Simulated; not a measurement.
# BaTe: the cell at several levels of theory

Aim: relax BaTe built on the wurtzite prototype with PBE, r2SCAN and PBEsol and see how far the functionals disagree on the cell. This is a trial cell built on a prototype, not taken from a measured structure, and it needn't be the compound's ground state.

The runs shown are made with an electronic-structure code. PAW datasets, plane waves, zero pressure. All values are calculated for a non-magnetic cell, which may be hypothetical.

## (1) The system as given

It is hexagonal, P6_3mc (No. 186); a = 5.587 Å, c = 9.123 Å in the conventional setting, 61.65 Å³ an atom. Near Ba stand 4 Te at 3.42 Å; near Te stand 4 Ba at 3.42 Å.

Coordinates:

```xyz
4
Lattice="5.5866 0.0000 0.0000 -2.7933 4.8382 0.0000 0.0000 0.0000 9.1230" Properties=species:S:1:pos:R:3 pbc="T T T"
Ba    0.0000    3.2254    0.0000
Ba    2.7933    1.6127    4.5615
Te    0.0000    3.2254    3.4211
Te    2.7933    1.6127    7.9826
```

## (2) Relaxation with PBE

Contents of input.yaml:

```yaml
crystal:
  lattice:
    - [5.586632906, 0.0, 0.0]
    - [-2.793316453, 4.8381660182, 0.0]
    - [0.0, 0.0, 9.1229715355]
  atoms:
    - { symbol: Ba, position: [0.3333333333, 0.6666666667, 0.0] }
    - { symbol: Ba, position: [0.6666666667, 0.3333333333, 0.5] }
    - { symbol: Te, position: [0.3333333333, 0.6666666667, 0.375] }
    - { symbol: Te, position: [0.6666666667, 0.3333333333, 0.875] }
kpoints:
  mp_grid: { grid: [6, 6, 4] }
hamiltonian:
  xc: pbe
scf:
  occupations: { method: fermi_dirac, width: 0.02 }
relax:
  f_tol: 0.005
  cell: {}
```

On the command line:

```
> dft run input.yaml --threads 2 --pin off --max-ram 2211MiB --backend cpu --events-out ev --progress --plain --runs-dir out
```

Standard output, cut to the lines that bear on the results:

```text
Warning: RAYON_NUM_THREADS=2 ignored (pool sized by the plan → 2); use --threads N
[...]
Pseudopotentials: kind: paw
Pseudopotential: Ba, paw, valence charge 10, recommended cutoff 420 eV (normal), Ba.paw
Pseudopotential: Te, paw, valence charge 16, recommended cutoff 420 eV (normal), Te.paw
Functional definition: PBE
[...]
Crystal: 4 atoms, lattice volume = 246.585 Å³
Basis set: ecut = 420 eV, 4795 PW (Γ), exchange–correlation on 80×80×128 points (8 copies of the dense FFT grid, shifted against one another)
Bands: 32, of which v1, the nominal top of the filled ones, is band 26 counted from 1 (25 counted from 0)
Symmetry: 12 space group operations
Space group: P63mc (ITA 186), of the structure as read, at distance tolerance 6.3e-5 Å
k-points: 21 of 144 (time reversal used)
[...]
SCF iter   1: F=—  HF=-25865.242122 eV  |F-HF|=—  |Δ(HF+E_count)|=         —  Δρ=8.85e-4  dr2=2.47e-3  ethr=1.77e-3  ⟨swp⟩=12.2  Hψ=3658  notcnv=0
[...]
relax step   1: F+E_penalty+E_count = -25865.24533382 eV  Δ(F+E_penalty+E_count) = +0.000e0 eV  max|allowed force component| = 5.280e-2 eV/Å  Δτ_max = 0.0000 Å  P = -0.524 GPa  Ω = 246.585 Å³  (6 SCF iters, dr2 threshold 1.00e-7 eV, accepted)
[...]
SCF converged after 7 iterations
Free energy (F): -25865.791977 eV
[...]
E sigma→0 (E₀):  -25865.791977 eV
Fermi energy:    5.246932 eV
[...]
--- Forces (eV/Å), atoms counted from 1 ---
  atom   1  Ba    -0.00000000    -0.00000000    -0.00009523
  atom   2  Ba     0.00000000     0.00000000    -0.00009523
  atom   3  Te    -0.00000000    -0.00000000     0.00009520
  atom   4  Te     0.00000000     0.00000000     0.00009520
[...]
--- Stress (GPa, compression-positive) ---
        0.010120      -0.000000       0.000000
       -0.000000       0.010120       0.000000
        0.000000       0.000000      -0.017353
  P = ⅓ Tr σ = 0.0010 GPa (0.010 kbar)
--- Relaxed structure (9 steps of the walk, 9 accepted, 1 SCFs on fresh bases) ---
  F+E_penalty+E_count = -25865.79197745 eV   max|allowed force component| = 9.521e-5 eV/Å   (the final SCF, on the basis selected at the relaxed cell)
  cell:  # Å, volume = 216.3333 Å³
    - [5.972182452372964, -1.0706059464623164e-32, 1.4298384364255852e-34]
    - [-2.986091226186482, 5.172061719790635, -1.4618313916544754e-17]
    - [1.3542571766783963e-33, -2.7564672492793785e-17, 7.003686141052988]
  atoms:
    - { symbol: Ba, position: [0.33333333333333337, 0.6666666666666667, -0.06249670920853998] }
    - { symbol: Ba, position: [0.6666666666666667, 0.33333333333333337, 0.43750329079146005] }
    - { symbol: Te, position: [0.33333333333333337, 0.6666666666666667, 0.4374967092085399] }
    - { symbol: Te, position: [0.6666666666666667, 0.33333333333333337, 0.9374967092085399] }
```

Wall time 72 s (2 threads of Arm Neoverse V1, shared host); peak memory 0.46 GiB.

Ionic steps:

| step | energy change (meV/atom) | largest force (eV/Å) | pressure (GPa) | volume (Å³/atom) |
| --- | --- | --- | --- | --- |
| 1 | 0.0 | 0.0528 | -0.52 | 61.646 |
| 2 | -5.6 | 0.0306 | -0.10 | 60.109 |
| 3 | -11.8 | 0.0232 | 0.17 | 58.943 |
| 4 | -27.4 | 0.0997 | 0.06 | 58.149 |
| 5 | -57.0 | 0.2134 | -0.18 | 57.132 |
| 6 | -108.7 | 0.2321 | -0.44 | 55.799 |
| 7 | -132.7 | 0.0190 | 0.24 | 53.801 |
| 8 | -136.5 | 0.0011 | 0.02 | 53.993 |
| 9 | -136.7 | 0.0001 | 0.00 | 54.083 |
| 10 | -136.7 | 0.0001 | 0.00 | 54.083 |

The table lists every geometry solved, with passes on a fresh basis, whose energies don't compare exactly with the rows above.

|  | before | after | change |
| --- | --- | --- | --- |
| volume (Å³/atom) | 61.646 | 54.083 | -12.27 % |
| shortest distance (Å) | 3.421 | 3.448 | +0.79 % |
| space group | P6_3mc | P6_3/mmc | changed |

## (3) Relaxation with r2SCAN

The cell of step 2 is the starting point.

Contents of input.yaml:

```yaml
crystal:
  lattice:
    - [5.9721824524, 0.0, 0.0]
    - [-2.9860912262, 5.1720617198, 0.0]
    - [0.0, 0.0, 7.0036861411]
  atoms:
    - { symbol: Ba, position: [0.3333333333, 0.6666666667, -0.0624967092] }
    - { symbol: Ba, position: [0.6666666667, 0.3333333333, 0.4375032908] }
    - { symbol: Te, position: [0.3333333333, 0.6666666667, 0.4374967092] }
    - { symbol: Te, position: [0.6666666667, 0.3333333333, 0.9374967092] }
kpoints:
  mp_grid: { grid: [6, 6, 4] }
hamiltonian:
  xc: r2scan
scf:
  occupations: { method: fermi_dirac, width: 0.02 }
relax:
  f_tol: 0.005
  cell: {}
```

On the command line:

```
> dft run input.yaml --threads 2 --pin off --max-ram 2211MiB --backend cpu --events-out ev --progress --plain --runs-dir out
```

Standard output, cut to the lines that bear on the results:

```text
Warning: the atoms were moved onto the symmetric positions of the space group found under crystal.symmetry.tolerance 1.0e-5 (fractional; no operation is sought that the atoms, as they stand in a round, miss by more than twice it, and no atom is moved by as much as it), and the run uses [...]
Warning: RAYON_NUM_THREADS=2 ignored (pool sized by the plan → 2); use --threads N
[...]
Pseudopotentials: kind: paw
Pseudopotential: Ba, paw, valence charge 10, recommended cutoff 500 eV (meta_gga), Ba.paw
Pseudopotential: Te, paw, valence charge 16, recommended cutoff 500 eV (meta_gga), Te.paw
Functional definition: r2SCAN
[...]
Crystal: 4 atoms, lattice volume = 216.333 Å³
Basis set: ecut = 500 eV, 5485 PW (Γ), exchange–correlation on 180×180×216 points (64 copies of the dense FFT grid, shifted against one another)
Bands: 32, of which v1, the nominal top of the filled ones, is band 26 counted from 1 (25 counted from 0)
Symmetry: 24 space group operations
Space group: P63/mmc (ITA 194), of the structure as read, at distance tolerance 6.0e-5 Å
[...]
--- Forces (eV/Å), atoms counted from 1 ---
  atom   1  Ba    -0.00000000    -0.00000000    -0.00000000
  atom   2  Ba     0.00000000     0.00000000     0.00000000
  atom   3  Te     0.00000000    -0.00000000    -0.00000000
  atom   4  Te     0.00000000     0.00000000     0.00000000
[...]
--- Stress (GPa, compression-positive) ---
       -0.026750       0.000000      -0.000000
        0.000000      -0.026750       0.000000
       -0.000000       0.000000      -0.005345
  P = ⅓ Tr σ = -0.0196 GPa (-0.196 kbar)
--- Relaxed structure (1 steps of the walk, 1 accepted, 1 SCFs on fresh bases) ---
  F+E_penalty+E_count = -25926.42993123 eV   max|allowed force component| = 7.633e-17 eV/Å   (the final SCF, on the basis selected at the relaxed cell)
  cell:  # Å, volume = 216.3333 Å³
    - [5.9721824523918885, 0.0, 0.0]
    - [-2.9860912261959442, 5.172061719807025, 0.0]
    - [0.0, 0.0, 7.0036861411]
  atoms:
    - { symbol: Ba, position: [0.33333333333333337, 0.6666666666666667, -0.06250000000000007] }
    - { symbol: Ba, position: [0.6666666666666667, 0.33333333333333337, 0.4375000000000001] }
    - { symbol: Te, position: [0.33333333333333337, 0.6666666666666667, 0.4375000000000001] }
    - { symbol: Te, position: [0.6666666666666667, 0.33333333333333337, 0.9375000000000001] }
```

It took 22 s on 2 threads of Arm Neoverse V1, shared host; peak memory 0.96 GiB.

The steps:

| step | energy change (meV/atom) | largest force (eV/Å) | pressure (GPa) | volume (Å³/atom) |
| --- | --- | --- | --- | --- |
| 1 | 0.0 | 0.0000 | -0.02 | 54.083 |
| 2 | 0.0 | 0.0000 | -0.02 | 54.083 |

The table lists every geometry solved, with passes on a fresh basis, whose energies don't compare exactly with the rows above.

|  | before | after | change |
| --- | --- | --- | --- |
| a (Å) | 5.972 | 5.972 | +0.00 % |
| c (Å) | 7.004 | 7.004 | +0.00 % |
| volume (Å³/atom) | 54.083 | 54.083 | +0.00 % |
| shortest distance (Å) | 3.448 | 3.448 | -0.00 % |
| space group | P6_3/mmc | P6_3/mmc | same |

[end of part 1 of 2]
